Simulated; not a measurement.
C2H7AlS, SMILES [CH3][AlH][CH2]S, a geometry optimisation

Run with an electronic-structure code through its Python package.

Script `opt.py`:
```python
# -*- coding: utf-8 -*-
import dft as az
import numpy as np

GEOMETRY = """
C    -1.01770    1.68660   -0.34930
Al   -0.67650   -0.17540    0.06380
C     1.15890   -0.72530    0.48520
S     1.84130   -1.94610   -0.71020
H    -1.48220    1.79470   -1.40380
H    -1.80240    2.14440    0.36630
H    -0.10290    2.32560   -0.29770
H    -1.80610   -1.23930    0.04170
H     1.85480    0.18130    0.49820
H     1.22750   -1.15760    1.54400
H     0.87070   -2.94590   -0.21760
"""

mol = az.Crystal.molecule()
for line in GEOMETRY.strip().splitlines():
    symbol, *xyz = line.split()
    mol = mol.atom(symbol, [float(v) for v in xyz])

base = mol.calculation().basis(gaussian="cc-pVDZ").functional("PBE0")
symbols = [site.symbol for site in mol.cartesian_sites]
start = np.array([site.position_ang for site in mol.cartesian_sites], dtype=float)
def progress(event):
    if event["event"] == "relax_step":
        row = event["data"]
        print(f"step {row['step']:3d}  E = {row['lagrangian_ev']:.6f} eV  max force {row['allowed_force_max_ev_ang']:.4f} eV/A")


rep = base.relax(force_tolerance=0.02).session().plan().execute(on_event=progress).report
end = np.array(rep["positions_ang"])

for key in ("converged", "free_energy_ev", "reference_energy_ev", "n_frozen", "n_occupied", "n_virtual"):
    print(f"{key:22s} {rep[key]}")

print("bond        before    after (A)")
for i, j in [(0, 1), (0, 4), (0, 5), (0, 6), (1, 2), (1, 7), (2, 3), (2, 8), (2, 9), (3, 10)]:
    d0, d1 = (np.linalg.norm(xyz[i] - xyz[j]) for xyz in (start, end))
    print(f"{symbols[i]}{i}-{symbols[j]}{j}".ljust(10), f"{d0:8.4f} {d1:8.4f}")
for i, j, k in [(1, 0, 4), (1, 0, 5), (1, 0, 6), (4, 0, 5), (4, 0, 6), (5, 0, 6), (0, 1, 2), (0, 1, 7)]:
    u, v = end[i] - end[j], end[k] - end[j]
    print(f"angle {symbols[i]}{i}-{symbols[j]}{j}-{symbols[k]}{k}: {np.degrees(np.arccos(np.clip(u @ v / np.linalg.norm(u) / np.linalg.norm(v), -1, 1))):.2f} deg")
```

```console
$ python opt.py
step   1  E = -19610.341410 eV  max force 1.9808 eV/A
step   2  E = -19610.711654 eV  max force 0.8759 eV/A
step   3  E = -19610.800179 eV  max force 0.2296 eV/A
step   4  E = -19610.845412 eV  max force 0.4125 eV/A
step   5  E = -19610.901299 eV  max force 0.3206 eV/A
step   6  E = -19610.929058 eV  max force 0.2144 eV/A
step   7  E = -19610.937003 eV  max force 0.2071 eV/A
step   8  E = -19610.950309 eV  max force 0.1022 eV/A
step   9  E = -19610.952211 eV  max force 0.0292 eV/A
step  10  E = -19610.952717 eV  max force 0.0803 eV/A
step  11  E = -19610.953540 eV  max force 0.0391 eV/A
step  12  E = -19610.953627 eV  max force 0.0473 eV/A
step  13  E = -19610.953787 eV  max force 0.0123 eV/A
converged              True
free_energy_ev         -19610.953819525097
reference_energy_ev    -19610.953819525097
n_frozen               0
n_occupied             [24, 24]
n_virtual              [75, 75]
bond        before    after (A)
C0-Al1       1.9376   1.9658
C0-H4        1.1573   1.1027
C0-H5        1.1565   1.1047
C0-H6        1.1171   1.1023
Al1-C2       1.9618   1.9749
Al1-H7       1.5519   1.6000
C2-S3        1.8398   1.8747
C2-H8        1.1430   1.1002
C2-H9        1.1457   1.0972
S3-H10       1.4779   1.3564
angle Al1-C0-H4: 111.45 deg
angle Al1-C0-H5: 110.58 deg
angle Al1-C0-H6: 112.36 deg
angle H4-C0-H5: 106.85 deg
angle H4-C0-H6: 108.02 deg
angle H5-C0-H6: 107.33 deg
angle C0-Al1-C2: 120.27 deg
angle C0-Al1-H7: 124.08 deg
```

What to keep in mind:
- Total energies depend on the basis set; only differences at equal settings carry meaning.
- The end point is the stationary point reached from this start; no frequency run checks that it is a minimum, and the basis set is modest.
- The bonding changed during the relaxation, so the end is another isomer than the start names.
- Finished in 38 s on 1 thread of Intel(R) Xeon(R) 6975P-C (Granite Rapids), on a shared host, peak memory 0.28 GiB.

(A comment or docstring line of the script was reworded after the run, the code is as it ran; lines on the test bed's own set-up are left out of the output.)
